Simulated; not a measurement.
# Mg2H3: from a guess to a relaxed structure, part 2 of 4

The task: take a trial cell of Mg2H3 to zero force and stress.

DFT PBE, scalar-relativistic, plane waves, PAW. Earlier steps stand in the parts before.

## Step 3: A loose first relaxation

The input, input.yaml:

```yaml
crystal:
  lattice:
    - [4.65041054, 0.0, 0.0]
    - [-2.32520527, 4.02737367, 0.0]
    - [0.0, 0.0, 4.28559603]
  atoms:
    - { symbol: Mg, position: [0.33333333, 0.66666667, 0.0] }
    - { symbol: Mg, position: [0.66666667, 0.33333333, 0.0] }
    - { symbol: Mg, position: [0.0, 0.0, 0.5] }
    - { symbol: Mg, position: [0.0, 0.0, 0.0] }
    - { symbol: H, position: [0.33340001, 0.0, 0.25] }
    - { symbol: H, position: [0.0, 0.33340001, 0.25] }
    - { symbol: H, position: [0.66659999, 0.66659999, 0.25] }
    - { symbol: H, position: [0.0, 0.66659999, 0.75] }
    - { symbol: H, position: [0.66659999, 0.0, 0.75] }
    - { symbol: H, position: [0.33340001, 0.33340001, 0.75] }
basis:
  ecutwfc: 420
kpoints:
  mp_grid: { grid: [6, 6, 4] }
hamiltonian:
  xc: pbe
scf:
  occupations: { method: gaussian, width: 0.1 }
  lower_state_search: "off"
output:
  forces: true
  stress: true
  eigenvalues: true
relax:
  adjacent_minimum: "off"
  f_tol: 0.04
  max_steps: 70
  cell: { stress_tol: 0.4 }
```

Command:

```bash
> dft run input.yaml --threads 1 --pin off --max-ram 2560MiB --backend cpu --events-out ev --progress --plain --runs-dir out
```

Standard output:

```text
Warning: RAYON_NUM_THREADS=1 ignored (pool sized by the plan → 1); use --threads N
Engine: dft, aarch64-unknown-linux-gnu
Pseudopotentials: kind: paw
Pseudopotential: Mg, paw, valence charge 10, recommended cutoff 420 eV (normal), Mg.paw
Pseudopotential: H, paw, valence charge 1, recommended cutoff 420 eV (normal), H.paw
Functional definition: PBE
  parameter kappa = 0.804
  parameter beta = 0.06672455060314922
  exchange = pbe_x(kappa = kappa, mu = beta*pi^2/3)
  correlation = pbe_c(beta = beta)
Crystal: 10 atoms, lattice volume = 80.265 Å³
Basis set: ecut = 420 eV, 1605 PW (Γ), exchange–correlation on 64×64×60 points (8 copies of the dense FFT grid, shifted against one another)
Bands: 33, of which v1, the nominal top of the filled ones, is band 23 counted from 1 (22 counted from 0)
Symmetry: 12 space group operations
Space group: P-31m (ITA 162), of the structure as read, at distance tolerance 4.3e-5 Å
k-points: 24 of 144
Non-local potential: Mg, projectors of the file, l = 0: 3, l = 1: 2, l = 2: 1
Non-local potential: H, projectors of the file, l = 0: 2, l = 1: 1
PAW form: soft (Blöchl's): semilocal exchange-correlation on the pseudo side does not see the compensation charge
PAW one-centre angular grid: Mg, 110 points (default); XC on 64 Gauss nodes
PAW one-centre angular grid: H, 110 points (default); XC on 64 Gauss nodes
Initial density: superposition of atomic densities (neutral atoms: chi_scale 0, normalization atom), corrected by the library's trained network
Initial wavefunctions: pseudopotential atomic-orbital guess
Functional: x = pbe(κ = 0.804, μ = 0.2195149727645171), c = pbe(β = 0.06672455060314922)
SCF iter   1: F=—  HF=-7784.658606 eV  |F-HF|=—  |Δ(HF+E_count)|=         —  Δρ=8.84e-3  dr2=6.77e-2  ethr=1.77e-3  ⟨swp⟩=7.5  Hψ=3991  notcnv=0  defer=13
preconditioner: auto → Kerker (q_TF=auto, 2.487 Å⁻¹)  [metal: Δε(μ)=0.018 eV  Ē_g=10.789 eV  σ=0.100 eV  W_gap=0.10  n_scr=20 (ndim 8)  ℏωp=15.5 eV  f_vac=0.000  D(μ)=3.98/eV (n_scr^D=28)]
SCF iter   2: F=—  HF=-7784.645409 eV  |F-HF|=—  |Δ(HF+E_count)|=   1.32e-2  Δρ=5.15e-3  dr2=2.73e-2  ethr=1.47e-4  ⟨swp⟩=1.0  Hψ=985  notcnv=0  defer=21
SCF iter   3: F=—  HF=-7784.637447 eV  |F-HF|=—  |Δ(HF+E_count)|=   7.96e-3  Δρ=9.68e-4  dr2=1.15e-3  ethr=5.93e-5  ⟨swp⟩=2.0  Hψ=936  notcnv=0  defer=21
SCF iter   4: F=—  HF=-7784.637236 eV  |F-HF|=—  |Δ(HF+E_count)|=   2.11e-4  Δρ=3.59e-4  dr2=1.56e-4  ethr=2.51e-6  ⟨swp⟩=2.5  Hψ=1056  notcnv=0  defer=21
SCF iter   5: F=—  HF=-7784.637210 eV  |F-HF|=—  |Δ(HF+E_count)|=   2.58e-5  Δρ=1.04e-4  dr2=1.14e-5  ethr=3.39e-7  ⟨swp⟩=2.0  Hψ=864  notcnv=0  defer=21
SCF iter   6: F=—  HF=-7784.637228 eV  |F-HF|=—  |Δ(HF+E_count)|=   1.74e-5  Δρ=3.08e-5  dr2=1.31e-6  ethr=2.47e-8  ⟨swp⟩=2.0  Hψ=882  notcnv=0  defer=21
SCF iter   7: F=—  HF=-7784.637228 eV  |F-HF|=—  |Δ(HF+E_count)|=   5.52e-7  Δρ=1.03e-5  dr2=1.54e-7  ethr=2.84e-9  ⟨swp⟩=3.0  Hψ=1296  notcnv=0  defer=21
SCF iter   8: F=-7784.637228 eV  HF=-7784.637228 eV  |F-HF|=6.38e-9  |Δ(HF+E_count)|=   3.52e-8  Δρ=3.47e-6  dr2=1.48e-8  ethr=2.17e-10  ⟨swp⟩=10.0  Hψ=3436  notcnv=0
SCF 1 converged in 8 iterations: F = -7784.637228 eV  dr2 = 1.48e-8
relax step   1: F+E_penalty+E_count = -7784.63722834 eV  Δ(F+E_penalty+E_count) = +0.000e0 eV  max|allowed force component| = 3.373e-2 eV/Å  Δτ_max = 0.0000 Å  P = +35.407 GPa  Ω = 80.265 Å³  (8 SCF iters, dr2 threshold 1.00e-7 eV, accepted)
[... from here on, the SCF cycles and remarks between the steps are left out ...]
relax step   2: F+E_penalty+E_count = -7786.50454716 eV  Δ(F+E_penalty+E_count) = -1.867e0 eV  max|allowed force component| = 1.528e-1 eV/Å  Δτ_max = 0.0285 Å  P = +21.063 GPa  Ω = 90.715 Å³  energy of the carried Pulay correction = -9.185e-3 eV  (7 SCF iters, dr2 threshold 1.00e-6 eV, accepted)
relax step   3: F+E_penalty+E_count = -7787.59260173 eV  Δ(F+E_penalty+E_count) = -1.088e0 eV  max|allowed force component| = 2.144e-1 eV/Å  Δτ_max = 0.0302 Å  P = +12.676 GPa  Ω = 100.144 Å³  energy of the carried Pulay correction = -1.659e-2 eV  (6 SCF iters, dr2 threshold 1.00e-6 eV, accepted)
relax step   4: F+E_penalty+E_count = -7788.29780190 eV  Δ(F+E_penalty+E_count) = -7.052e-1 eV  max|allowed force component| = 1.900e-1 eV/Å  Δτ_max = 0.0472 Å  P = +6.760 GPa  Ω = 109.939 Å³  energy of the carried Pulay correction = -2.353e-2 eV  (6 SCF iters, dr2 threshold 1.00e-6 eV, accepted)
relax step   5: F+E_penalty+E_count = -7788.68028069 eV  Δ(F+E_penalty+E_count) = -3.825e-1 eV  max|allowed force component| = 1.143e-1 eV/Å  Δτ_max = 0.0561 Å  P = +2.889 GPa  Ω = 119.227 Å³  energy of the carried Pulay correction = -2.951e-2 eV  (6 SCF iters, dr2 threshold 1.00e-6 eV, accepted)
relax step   6: F+E_penalty+E_count = -7788.81798131 eV  Δ(F+E_penalty+E_count) = -1.377e-1 eV  max|allowed force component| = 4.500e-2 eV/Å  Δτ_max = 0.0500 Å  P = +0.384 GPa  Ω = 126.856 Å³  energy of the carried Pulay correction = -3.407e-2 eV  (5 SCF iters, dr2 threshold 1.00e-6 eV, accepted)
relax step   7: F+E_penalty+E_count = -7788.85224490 eV  Δ(F+E_penalty+E_count) = -3.426e-2 eV  max|allowed force component| = 6.466e-2 eV/Å  Δτ_max = 0.0602 Å  P = +0.696 GPa  Ω = 126.893 Å³  energy of the carried Pulay correction = -3.421e-2 eV  (5 SCF iters, dr2 threshold 1.00e-6 eV, accepted)
relax step   8: F+E_penalty+E_count = -7788.89992569 eV  Δ(F+E_penalty+E_count) = -4.768e-2 eV  max|allowed force component| = 6.840e-2 eV/Å  Δτ_max = 0.0701 Å  P = +0.736 GPa  Ω = 129.252 Å³  energy of the carried Pulay correction = -3.557e-2 eV  (6 SCF iters, dr2 threshold 1.00e-6 eV, accepted)
relax step   9: F+E_penalty+E_count = -7788.81999040 eV  Δ(F+E_penalty+E_count) = +7.994e-2 eV  max|allowed force component| = 3.500e-1 eV/Å  Δτ_max = 0.1950 Å  P = +0.833 GPa  Ω = 138.133 Å³  energy of the carried Pulay correction = -4.037e-2 eV  (7 SCF iters, dr2 threshold 1.00e-6 eV, rejected (line search))
relax step  10: F+E_penalty+E_count = -7788.92876165 eV  Δ(F+E_penalty+E_count) = -2.884e-2 eV  max|allowed force component| = 7.310e-2 eV/Å  Δτ_max = 0.0408 Å  P = -0.496 GPa  Ω = 134.783 Å³  energy of the carried Pulay correction = -3.852e-2 eV  (7 SCF iters, accepted)
relax step  11: F+E_penalty+E_count = -7788.94758484 eV  Δ(F+E_penalty+E_count) = -1.882e-2 eV  max|allowed force component| = 7.889e-2 eV/Å  Δτ_max = 0.0767 Å  P = +0.410 GPa  Ω = 135.799 Å³  energy of the carried Pulay correction = -3.910e-2 eV  (5 SCF iters, dr2 threshold 1.00e-6 eV, accepted)
relax step  12: F+E_penalty+E_count = -7788.94120778 eV  Δ(F+E_penalty+E_count) = +6.377e-3 eV  max|allowed force component| = 3.102e-2 eV/Å  Δτ_max = 0.0225 Å  P = -0.905 GPa  Ω = 138.749 Å³  energy of the carried Pulay correction = -4.070e-2 eV  (6 SCF iters, dr2 threshold 1.00e-6 eV, rejected (line search))
relax step  13: F+E_penalty+E_count = -7788.95499033 eV  Δ(F+E_penalty+E_count) = -7.405e-3 eV  max|allowed force component| = 4.370e-3 eV/Å  Δτ_max = 0.0222 Å  P = +0.026 GPa  Ω = 136.107 Å³  energy of the carried Pulay correction = -3.928e-2 eV  (6 SCF iters, accepted)
relax step  14: F+E_penalty+E_count = -7789.34264341 eV  Δ(F+E_penalty+E_count) = -3.877e-1 eV  max|allowed force component| = 1.419e-2 eV/Å  Δτ_max = 0.0000 Å  P = +2.649 GPa  Ω = 136.107 Å³  stress off target by 5.30e0 GPa  SCF on the basis re-selected at this cell (its energy is not comparable with the rows above)  (6 SCF iters)
relax step  15: F+E_penalty+E_count = -7789.40909961 eV  Δ(F+E_penalty+E_count) = -6.646e-2 eV  max|allowed force component| = 5.074e-3 eV/Å  Δτ_max = 0.0190 Å  P = +2.458 GPa  Ω = 138.532 Å³  energy of the carried Pulay correction = -1.289e-3 eV  (5 SCF iters, dr2 threshold 1.00e-6 eV, accepted)
relax step  16: F+E_penalty+E_count = -7789.49701820 eV  Δ(F+E_penalty+E_count) = -8.792e-2 eV  max|allowed force component| = 4.568e-2 eV/Å  Δτ_max = 0.0103 Å  P = +1.760 GPa  Ω = 142.351 Å³  energy of the carried Pulay correction = -3.530e-3 eV  (5 SCF iters, dr2 threshold 1.00e-6 eV, accepted)
relax step  17: F+E_penalty+E_count = -7789.61184654 eV  Δ(F+E_penalty+E_count) = -1.148e-1 eV  max|allowed force component| = 3.168e-2 eV/Å  Δτ_max = 0.0272 Å  P = +1.422 GPa  Ω = 146.879 Å³  energy of the carried Pulay correction = -6.586e-3 eV  (5 SCF iters, dr2 threshold 1.00e-6 eV, accepted)
relax step  18: F+E_penalty+E_count = -7789.73064129 eV  Δ(F+E_penalty+E_count) = -1.188e-1 eV  max|allowed force component| = 2.220e-2 eV/Å  Δτ_max = 0.0228 Å  P = +1.250 GPa  Ω = 150.901 Å³  energy of the carried Pulay correction = -9.714e-3 eV  (5 SCF iters, dr2 threshold 1.00e-6 eV, accepted)
relax step  19: F+E_penalty+E_count = -7789.82577907 eV  Δ(F+E_penalty+E_count) = -9.514e-2 eV  max|allowed force component| = 2.107e-2 eV/Å  Δτ_max = 0.0196 Å  P = +0.993 GPa  Ω = 155.234 Å³  energy of the carried Pulay correction = -1.348e-2 eV  (5 SCF iters, dr2 threshold 1.00e-6 eV, accepted)
relax step  20: F+E_penalty+E_count = -7789.89608766 eV  Δ(F+E_penalty+E_count) = -7.031e-2 eV  max|allowed force component| = 9.008e-3 eV/Å  Δτ_max = 0.0209 Å  P = +0.652 GPa  Ω = 160.306 Å³  energy of the carried Pulay correction = -1.844e-2 eV  (6 SCF iters, dr2 threshold 1.00e-6 eV, accepted)
relax step  21: F+E_penalty+E_count = -7789.94376798 eV  Δ(F+E_penalty+E_count) = -4.768e-2 eV  max|allowed force component| = 1.062e-2 eV/Å  Δτ_max = 0.0163 Å  P = +0.379 GPa  Ω = 164.737 Å³  energy of the carried Pulay correction = -2.301e-2 eV  (5 SCF iters, dr2 threshold 1.00e-6 eV, accepted)
relax step  22: F+E_penalty+E_count = -7789.96573570 eV  Δ(F+E_penalty+E_count) = -2.197e-2 eV  max|allowed force component| = 5.230e-3 eV/Å  Δτ_max = 0.0164 Å  P = +0.104 GPa  Ω = 169.261 Å³  energy of the carried Pulay correction = -2.749e-2 eV  (5 SCF iters, dr2 threshold 1.00e-6 eV, accepted)
relax step  23: F+E_penalty+E_count = -7789.96624699 eV  Δ(F+E_penalty+E_count) = -5.113e-4 eV  max|allowed force component| = 2.153e-2 eV/Å  Δτ_max = 0.0112 Å  P = +0.112 GPa  Ω = 171.021 Å³  energy of the carried Pulay correction = -2.919e-2 eV  (6 SCF iters, accepted)
relax step  24: F+E_penalty+E_count = -7789.95870510 eV  Δ(F+E_penalty+E_count) = +7.542e-3 eV  max|allowed force component| = 6.156e-2 eV/Å  Δτ_max = 0.0135 Å  P = -0.422 GPa  Ω = 173.120 Å³  energy of the carried Pulay correction = -3.113e-2 eV  (6 SCF iters, rejected (line search))
relax step  25: F+E_penalty+E_count = -7789.96671996 eV  Δ(F+E_penalty+E_count) = -4.730e-4 eV  max|allowed force component| = 4.379e-4 eV/Å  Δτ_max = 0.0045 Å  P = -0.002 GPa  Ω = 171.134 Å³  energy of the carried Pulay correction = -2.929e-2 eV  (6 SCF iters, accepted)
relax step  26: F+E_penalty+E_count = -7790.06777773 eV  Δ(F+E_penalty+E_count) = -1.011e-1 eV  max|allowed force component| = 4.145e-3 eV/Å  Δτ_max = 0.0000 Å  P = +0.442 GPa  Ω = 171.134 Å³  stress off target by 1.25e0 GPa  SCF on the basis re-selected at this cell (its energy is not comparable with the rows above)  (5 SCF iters)
relax step  27: F+E_penalty+E_count = -7790.08530099 eV  Δ(F+E_penalty+E_count) = -1.752e-2 eV  max|allowed force component| = 2.968e-3 eV/Å  Δτ_max = 0.0077 Å  P = +0.389 GPa  Ω = 173.489 Å³  energy of the carried Pulay correction = -9.943e-4 eV  (5 SCF iters, dr2 threshold 1.00e-6 eV, accepted)
relax step  28: F+E_penalty+E_count = -7790.10551191 eV  Δ(F+E_penalty+E_count) = -2.021e-2 eV  max|allowed force component| = 2.545e-3 eV/Å  Δτ_max = 0.0109 Å  P = +0.287 GPa  Ω = 177.122 Å³  energy of the carried Pulay correction = -2.650e-3 eV  (5 SCF iters, dr2 threshold 1.00e-6 eV, accepted)
relax step  29: F+E_penalty+E_count = -7790.12525948 eV  Δ(F+E_penalty+E_count) = -1.975e-2 eV  max|allowed force component| = 3.153e-3 eV/Å  Δτ_max = 0.0139 Å  P = +0.208 GPa  Ω = 181.895 Å³  energy of the carried Pulay correction = -5.086e-3 eV  (5 SCF iters, dr2 threshold 1.00e-6 eV, accepted)
relax step  30: F+E_penalty+E_count = -7790.13635834 eV  Δ(F+E_penalty+E_count) = -1.110e-2 eV  max|allowed force component| = 3.465e-3 eV/Å  Δτ_max = 0.0144 Å  P = +0.136 GPa  Ω = 186.849 Å³  energy of the carried Pulay correction = -7.930e-3 eV  (5 SCF iters, dr2 threshold 7.71e-7 eV, accepted)
relax step  31: F+E_penalty+E_count = -7790.14060693 eV  Δ(F+E_penalty+E_count) = -4.249e-3 eV  max|allowed force component| = 3.225e-3 eV/Å  Δτ_max = 0.0127 Å  P = +0.058 GPa  Ω = 191.786 Å³  energy of the carried Pulay correction = -1.112e-2 eV  (7 SCF iters, accepted)
relax step  32: F+E_penalty+E_count = -7790.15681575 eV  Δ(F+E_penalty+E_count) = -1.621e-2 eV  max|allowed force component| = 2.402e-3 eV/Å  Δτ_max = 0.0000 Å  P = +0.075 GPa  Ω = 191.786 Å³  stress off target by 2.66e-1 GPa  SCF on the basis re-selected at this cell (its energy is not comparable with the rows above)  (6 SCF iters)
basis re-selected at this cell: Δ(F+E_penalty+E_count) = -1.621e-2 eV, ΔP = +0.017 GPa vs the last step (what re-selecting the basis moved, of the pressure what is left beyond the Pulay correction that the steps carried, after the strain that the cell walked since its last selection, with what the two solves' SCF thresholds leave and, on support functions, any second-order correction that the steps lacked; it is no measure of the basis error at this ecutwfc). The dense FFT grid was sized anew with the basis: this SCF ran on 36×36×60 points, the steps before it on 36×36×50, so part of this shift can come from that change (see relax.cell in the input reference). This SCF's stress stands 2.66e-1 GPa from its target on what of the cell is left free (relax.cell.stress_tol is 4.00e-1 GPa) and its largest allowed force component is 2.40e-3 eV/Å (relax.f_tol is 4.00e-2 eV/Å): within both
SCF converged after 6 iterations
Free energy (F): -7790.156816 eV
Harris-Foulkes:  -7790.156816 eV  (|F-HF|=1.22e-9)
Internal energy: -7790.156816 eV  (E = F + TS)
E sigma→0 (E₀):  -7790.156816 eV
Fermi energy:    1.900602 eV
--- Per-component energies (eV) ---
  E_band       = -1637.321041
  E_kinetic    = 383.187541
  E_local      = -9088.803411  (includes V_loc(G=0)·N_el)
  E_nonlocal   = 391.464234
  E_hartree    = 3505.546587
  E_xc         = -167.987348
  E_vxc        = -216.605884  (∫ρ·V_xc dr)
  E_paw        = -1173.500978  (= ΣΔE_a)
  E_vpaw       = -117.649925  (= ΣTr[D̂ρ^β])
  E_aug_tail   = -0.007486  (compensation charges beyond the density's cutoff)
  E_ewald      = -1640.055953
  E_smearing   = -0.000000  (= −TS)
  E_closure    = -0.000000  (closes the sum)
  Σ components = -7790.156816   (vs F -7790.156816, Δ=0.00e0)
--- Forces (eV/Å), atoms counted from 1 ---
  atom   1  Mg     0.00000000    -0.00000000    -0.00000000
  atom   2  Mg     0.00000000     0.00000000     0.00000000
  atom   3  Mg     0.00000000    -0.00000000     0.00000000
  atom   4  Mg    -0.00000000     0.00000000     0.00000000
  atom   5  H      0.00105627     0.00000000     0.00240245
  atom   6  H     -0.00052814     0.00091476     0.00240245
  atom   7  H     -0.00052814    -0.00091476     0.00240245
  atom   8  H      0.00052814    -0.00091476    -0.00240245
  atom   9  H     -0.00105627    -0.00000000    -0.00240245
  atom  10  H      0.00052814     0.00091476    -0.00240245
  max |Σ_I F_I| component: 8.67e-19 eV/Å
--- Stress (GPa, compression-positive) ---
       -0.020261      -0.000000      -0.000000
       -0.000000      -0.020261       0.000000
       -0.000000      -0.000000       0.265924
  P = ⅓ Tr σ = 0.0751 GPa (0.751 kbar)
--- Band table (eV; the first three rows and the last of 24) ---
  k-point 0: bands = ["-74.9195", "-74.9031", "-74.9000", "-74.6388", "-41.6971", "-41.6827", "-41.6785", "-41.6693", "-41.6693", "-41.6552", "-41.6552", "-41.6252", "-41.6252", "-41.4061", "-41.4051", "-41.4051", "-7.1630", "-3.0815", "-2.4247", "-2.4247", "-2.4228", "-2.4228", "-0.1925", "3.8099", "3.9813", "4.3345", "5.2288", "5.2288", "5.3197", "5.3197", "5.9216", "5.9216", "6.2847"]
[... 3 lines left out ...]
--- Relaxed structure (29 steps of the walk, 26 accepted, 3 SCFs on fresh bases) ---
  F+E_penalty+E_count = -7790.15681575 eV   max|allowed force component| = 2.402e-3 eV/Å   (the final SCF, on the basis selected at the relaxed cell)
  cell:  # Å, volume = 191.7860 Å³
    - [5.217164584676804, 1.038150459575783e-33, -4.9831222059637634e-33]
    - [-2.608582292338402, 4.518197066054603, 1.1287410467042056e-32]
    - [-1.4669550754869747e-33, 1.6798230130712208e-32, 8.136116198918707]
  atoms:
    - { symbol: Mg, position: [0.33333333333333326, 0.6666666666666666, -6.071699702328714e-19] }
    - { symbol: Mg, position: [0.6666666666666667, 0.33333333333333326, -6.071699702328713e-19] }
    - { symbol: Mg, position: [7.200749206191004e-19, 1.9517597319814835e-19, 0.5] }
    - { symbol: Mg, position: [7.200749206190999e-19, 1.9517597319814859e-19, -6.071699702328713e-19] }
    - { symbol: H, position: [0.3337673253904762, 1.9517597319814847e-19, 0.11480014019252002] }
    - { symbol: H, position: [-2.7755575615628914e-17, 0.33376732539047616, 0.11480014019252002] }
    - { symbol: H, position: [0.6662326746095238, 0.6662326746095237, 0.11480014019251998] }
    - { symbol: H, position: [-1.1102230246251565e-16, 0.6662326746095237, 0.8851998598074802] }
    - { symbol: H, position: [0.666232674609524, 1.9517597319814774e-19, 0.8851998598074802] }
    - { symbol: H, position: [0.33376732539047616, 0.33376732539047616, 0.8851998598074802] }
```

Wall time 2.7 min (1 thread of Arm Neoverse V2, shared host); peak memory 0.43 GiB.

Relaxation path:

```
step  E - E(step 1) (eV/cell)  largest force component (eV/Å)  pressure (GPa)  volume (Å³)
   1                   0.0000                          0.0337           35.41        80.26
   2                  -1.8673                          0.1528           21.06        90.71
   3                  -2.9554                          0.2144           12.68       100.14
   4                  -3.6606                          0.1900            6.76       109.94
   5                  -4.0431                          0.1143            2.89       119.23
   6                  -4.1808                          0.0450            0.38       126.86
   7                  -4.2150                          0.0647            0.70       126.89
   8                  -4.2627                          0.0684            0.74       129.25
   9                  -4.1828                          0.3500            0.83       138.13
  10                  -4.2915                          0.0731           -0.50       134.78
  11                  -4.3104                          0.0789            0.41       135.80
  12                  -4.3040                          0.0310           -0.91       138.75
  13                  -4.3178                          0.0044            0.03       136.11
  14                  -4.7054                          0.0142            2.65       136.11
  15                  -4.7719                          0.0051            2.46       138.53
  16                  -4.8598                          0.0457            1.76       142.35
  17                  -4.9746                          0.0317            1.42       146.88
  18                  -5.0934                          0.0222            1.25       150.90
  19                  -5.1886                          0.0211            0.99       155.23
  20                  -5.2589                          0.0090            0.65       160.31
  21                  -5.3065                          0.0106            0.38       164.74
  22                  -5.3285                          0.0052            0.10       169.26
  23                  -5.3290                          0.0215            0.11       171.02
  24                  -5.3215                          0.0616           -0.42       173.12
  25                  -5.3295                          0.0004            0.00       171.13
  26                  -5.4306                          0.0041            0.44       171.13
  27                  -5.4481                          0.0030            0.39       173.49
  28                  -5.4683                          0.0025            0.29       177.12
  29                  -5.4880                          0.0032            0.21       181.90
  30                  -5.4991                          0.0035            0.14       186.85
  31                  -5.5034                          0.0032            0.06       191.79
  32                  -5.5196                          0.0024            0.08       191.79
```

Step 1 is the start. Steps 14, 26, 32 each repeat the geometry before them on a plane-wave basis chosen anew, so the energy can jump there without any move. Steps 9, 12, 24 were tried and not accepted.

|  | before | after | change |
| --- | --- | --- | --- |
| a (Å) | 4.650 | 5.217 | +12.2 % |
| b (Å) | 4.650 | 5.217 | +12.2 % |
| c (Å) | 4.286 | 8.136 | +89.8 % |
| volume (Å³/atom) | 8.03 | 19.18 | +138.9 % |
| shortest distance (Å) | 1.884 | 1.973 | +4.7 % |
| space group (0.01 Å) | P-31m | P-31m | same |

The run keeps the 12 symmetry operations of the start, so it could not have lowered the symmetry.

(Continued in part 3 of 4.)
